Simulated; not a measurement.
Debugging a single point from an input written key by key of Br2ClIn, SMILES [Cl][In]([Br])[Br] (unnamed code through its Python package).

`br2clin.yaml`
```yaml
crystal:
  periodic: [false, false, false]
  atoms:
    - { symbol: Cl, position_ang: [-1.942, -0.9926, 0.8753] }
    - { symbol: In, position_ang: [-0.0459, -0.0236, 0.0206] }
    - { symbol: Br, position_ang: [2.2015, -0.7766, 0.769] }
    - { symbol: Br, position_ang: [-1.842, -0.9926, 0.8753] }
basis:
  gaussian: { orbitals: def2-SVP }
hamiltonian:
  xc: hf
```

`deck.py`
```python
"""Br2ClIn through the session interface."""

import dft


def main() -> None:
    session = dft.Session.from_deck("br2clin.yaml")
    report = session.plan(threads=1).execute().report

    print("reference energy %16.6f eV" % report["reference_energy_ev"])
    print("total energy     %16.6f eV" % report["free_energy_ev"])
    print("occupied orbitals outside the frozen core (up, down):", report["n_occupied"], " frozen:", report["n_frozen"], " virtual:", report["n_virtual"])
    symbols = ["Cl", "In", "Br", "Br"]


if __name__ == "__main__":
    main()
```

`python deck.py` gives:
```text
reference energy   -115278.624854 eV
total energy       -115278.624854 eV
occupied orbitals outside the frozen core (up, down): [54, 54]  frozen: 0  virtual: [54, 54]
```

No error stopped it. What is wrong with the input all the same?

The fault: two atoms almost overlap. The change:

```diff
--- br2clin.yaml
+++ br2clin.yaml
@@ -7 +7 @@
-    - { symbol: Br, position_ang: [-1.842, -0.9926, 0.8753] }
+    - { symbol: Br, position_ang: [-0.2136, 1.7928, -1.6649] }
```

With that change:

```console
$ python deck.py
reference energy   -157633.980584 eV
total energy       -157633.980584 eV
occupied orbitals outside the frozen core (up, down): [54, 54]  frozen: 0  virtual: [54, 54]
```

Caveats:
- Total energies depend on the basis set; only differences at equal settings carry meaning.
- The geometry is a force-field or estimated start, not a minimum of this method, and the basis set is short of its limit.
- Run time: 2.2 s on 1 thread of Arm Neoverse V2, on a shared host, peak memory 0.3 GiB.

(Lines on the test bed's own set-up are left out of the output.)
